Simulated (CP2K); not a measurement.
# GFN0-xTB run of AlHBrOF (SMILES [OH][Al]([F])[Br])

Aim: the energy change on altering one bond length of AlHBrOF at GFN0-xTB, from 2 runs. 

Program for the calculation: CP2K 2026.2.

## (1) The structure to begin with

AlHBrOF: 5 atoms, total charge 0, spin state singlet. As SMILES, `[OH][Al]([F])[Br]`. Geometry: a GFN2-xTB relaxation, a rough one for these elements and not checked as a minimum. This is one conformer, not always the lowest.

Bond lengths: O1–Al2 1.629 Å, Al2–F3 1.645 Å, Al2–Br4 2.230 Å, O1–H5 0.944 Å. Angles: O1–Al2–F3 121.2°, O1–Al2–Br4 119.3°, F3–Al2–Br4 119.4°, Al2–O1–H5 177.0°.

## (2) Energy and gradient at GFN0-xTB

The input, calc.inp:

```
&GLOBAL
   PROJECT_NAME calc
   RUN_TYPE ENERGY_FORCE
   PRINT_LEVEL MEDIUM
&END

&FORCE_EVAL
   METHOD QUICKSTEP
   &DFT
      CHARGE 0
      MULTIPLICITY 1
      &QS
         METHOD XTB
         EPS_DEFAULT 1.0E-10
         &XTB
            GFN_TYPE 0
            CHECK_ATOMIC_CHARGES F
         &END
      &END
      &POISSON
         PERIODIC NONE
         POISSON_SOLVER ANALYTIC
      &END
      &SCF
         SCF_GUESS ATOMIC
         EPS_SCF 1.0E-06
         MAX_SCF 150
         ADDED_MOS 8
         &DIAGONALIZATION
            ALGORITHM STANDARD
         &END
         &MIXING
            METHOD DIRECT_P_MIXING
            ALPHA 0.4
         &END
         &SMEAR ON
            METHOD FERMI_DIRAC
            ELECTRONIC_TEMPERATURE [K] 300
         &END
      &END
      &PRINT
         &MOMENTS
            PERIODIC F
            REFERENCE COM
            MAX_MOMENT 1
         &END
         &MO ON
            ENERGIES T
            OCCUPATION_NUMBERS T
            NDIGITS 6
            &EACH
               QS_SCF 0
            &END
            ADD_LAST NUMERIC
         &END
         &HIRSHFELD OFF
         &END
      &END
   &END
   &SUBSYS
      &CELL
         ABC [angstrom] 15.3 15.5 13.2
         PERIODIC NONE
      &END
      &COORD
         UNIT bohr
         O      0.7268832     2.0299060     0.5815821
         Al    -0.0330702    -0.8294575    -0.2675096
         F      2.1302316    -2.8721003    -1.1668114
         Br    -4.0824887    -1.9931886    -0.2078699
         H      1.2584442     3.6648215     1.0606088
      &END
      &TOPOLOGY
         &CENTER_COORDINATES
         &END
      &END
   &END
   &PRINT
      &FORCES ON
      &END
   &END
&END
```

Launch:

```bash
$ OMP_NUM_THREADS=1 cp2k.psmp -i calc.inp > calc.out 2>&1
```

Log:

```text
CP2K| version string:                                       CP2K version 2026.2
[...]
 GLOBAL| Method name                                                        CP2K
[...]
 GLOBAL| Run type                                                   ENERGY_FORCE
[...]
                             - Atoms:                                          5
[...]
                             - Spherical basis functions:                     28
[...]
 Number of electrons:                                                         24
[...]
  Fermi energy:                                                -0.27269408512899
[...]
 TB_DIPOLE| Moment [Debye]          0.36185513       1.42183421       0.42487942
 TB_DIPOLE| Derivative [a.u.]       0.00000000       0.00000000       0.00000000
[...]
 ENERGY| Total FORCE_EVAL ( QS ) energy [hartree]            -12.721511341609556
 FORCES| Atomic forces [hartree/bohr]
 FORCES|   Atom     x               y               z               |f|
 FORCES|      1  1.31872463E-03 -6.07792573E-04 -3.23424075E-04   1.48763221E-03
 FORCES|      2 -1.25016522E-02  1.23593843E-02  5.38213686E-03   1.83851322E-02
 FORCES|      3  9.99195512E-03 -9.41912561E-03 -4.15209239E-03   1.43456950E-02
 FORCES|      4 -2.17473545E-04 -2.58278230E-03 -8.22043167E-04   2.71915688E-03
 FORCES|      5  1.40844602E-03  2.50316194E-04 -8.45772294E-05   1.43301490E-03
 FORCES| Sum    -4.55364912E-17  7.13947131E-17  3.22550146E-17
 FORCES| Total atomic force                                       9.06154681E-17
[...]
```

Run time: 0.87 s. Hardware: 1 thread of Intel Xeon 6975P-C (Granite Rapids), shared host; peak memory 0.18 GiB.

## (3) The distorted shape, same level

The input, gas.inp:

```
&GLOBAL
    PROJECT gas
    RUN_TYPE ENERGY_FORCE
    PRINT_LEVEL MEDIUM
&END GLOBAL

&FORCE_EVAL
    METHOD QUICKSTEP
    &DFT
        &QS
            METHOD XTB
            EPS_DEFAULT 1.0E-10
            &XTB
                GFN_TYPE 0
                CHECK_ATOMIC_CHARGES F
            &END XTB
        &END QS
        &POISSON
            PERIODIC NONE
            POISSON_SOLVER ANALYTIC
        &END POISSON
        &SCF
            SCF_GUESS ATOMIC
            EPS_SCF 1.0E-06
            MAX_SCF 150
            ADDED_MOS 8
            &DIAGONALIZATION
                ALGORITHM STANDARD
            &END DIAGONALIZATION
            &MIXING
                METHOD DIRECT_P_MIXING
                ALPHA 0.4
            &END MIXING
            &SMEAR ON
                METHOD FERMI_DIRAC
                ELECTRONIC_TEMPERATURE [K] 300
            &END SMEAR
        &END SCF
        &PRINT
            &MOMENTS
                PERIODIC F
                REFERENCE COM
                MAX_MOMENT 1
            &END MOMENTS
            &MO ON
                ENERGIES T
                OCCUPATION_NUMBERS T
                NDIGITS 6
                &EACH
                    QS_SCF 0
                &END EACH
                ADD_LAST NUMERIC
            &END MO
            &HIRSHFELD OFF
            &END HIRSHFELD
        &END PRINT
    &END DFT
    &SUBSYS
        &CELL
            ABC 16 15.5 13.2
            PERIODIC NONE
        &END CELL
        &COORD
            UNIT bohr
            O      2.1442685     2.4372365     0.5607063
            Al     1.3843151    -0.4221270    -0.2883854
            F      3.5476169    -2.4647698    -1.1876872
            Br    -4.0824887    -1.9931886    -0.2078699
            H      2.6758295     4.0721519     1.0397330
        &END COORD
        &TOPOLOGY
            &CENTER_COORDINATES
            &END CENTER_COORDINATES
        &END TOPOLOGY
    &END SUBSYS
    &PRINT
        &FORCES ON
        &END FORCES
    &END PRINT
&END FORCE_EVAL
```

Launch:

```bash
$ OMP_NUM_THREADS=1 cp2k.psmp gas.inp > gas.out
```

Log:

```text
CP2K| version string:                                       CP2K version 2026.2
[...]
 GLOBAL| Method name                                                        CP2K
[...]
 GLOBAL| Run type                                                   ENERGY_FORCE
[...]
                             - Atoms:                                          5
[...]
                             - Spherical basis functions:                     28
[...]
 Number of electrons:                                                         24
[...]
  Fermi energy:                                                -0.32860870501839
[...]
 TB_DIPOLE| Moment [Debye]          7.43565723       3.58401263       0.36295042
 TB_DIPOLE| Derivative [a.u.]       0.00000000       0.00000000       0.00000000
[...]
 ENERGY| Total FORCE_EVAL ( QS ) energy [hartree]            -12.688840124441601
 FORCES| Atomic forces [hartree/bohr]
 FORCES|   Atom     x               y               z               |f|
 FORCES|      1 -2.75635236E-03 -9.95568507E-03 -2.94000005E-03   1.07404257E-02
 FORCES|      2 -1.73842015E-02  1.26118597E-02  5.99870512E-03   2.22991912E-02
 FORCES|      3  2.44827483E-03 -6.87805947E-03 -2.50947054E-03   7.72005143E-03
 FORCES|      4  1.92949554E-02  4.94298305E-03 -4.81660453E-04   1.99238646E-02
 FORCES|      5 -1.60267638E-03 -7.21098221E-04 -6.75740684E-05   1.75872694E-03
 FORCES| Sum     8.56519716E-17  1.60678762E-16 -1.90413007E-17
 FORCES| Total atomic force                                       1.83075110E-16
[...]
```

Wall time 0.99 s (1 thread of Intel Xeon 6975P-C (Granite Rapids), shared host); peak memory 0.18 GiB.

## (4) Summary of results

At GFN0-xTB:

```
                                                           quantity         value
                                          first shape: total energy  -12.72151 Eh
             first shape: dipole moment (from atomic charges alone)        1.53 D
                                           first shape: HOMO energy     -11.66 eV
                                           first shape: LUMO energy      -6.52 eV
                                         first shape: HOMO–LUMO gap       5.13 eV
                                     first shape: dispersion energy  -2.36 kJ/mol
                              first shape: largest force on an atom    0.945 eV/Å
                                      distorted shape: total energy  -12.68884 Eh
         distorted shape: dipole moment (from atomic charges alone)        8.26 D
                                       distorted shape: HOMO energy     -11.60 eV
                                       distorted shape: LUMO energy      -8.05 eV
                                     distorted shape: HOMO–LUMO gap       3.56 eV
                                 distorted shape: dispersion energy  -2.20 kJ/mol
                          distorted shape: largest force on an atom    1.147 eV/Å
energy change with the Al2–Br4 bond stretched from 2.230 to 3.010 Å      0.889 eV
```

What this shows: With the Al2–Br4 bond stretched from 2.230 to 3.010 Å the energy rises by 0.89 eV (20.5 kcal/mol). The first shape isn't relaxed at this level, so the change isn't measured from a minimum. The largest force (first shape) is 0.95 eV/Å: the shape isn't a stationary point for this species at this level. The dipole (first shape) comes from point charges on the atoms alone, without atomic dipoles, so it is partial. The dipole (distorted shape) comes from point charges on the atoms alone, without atomic dipoles, so it is partial.
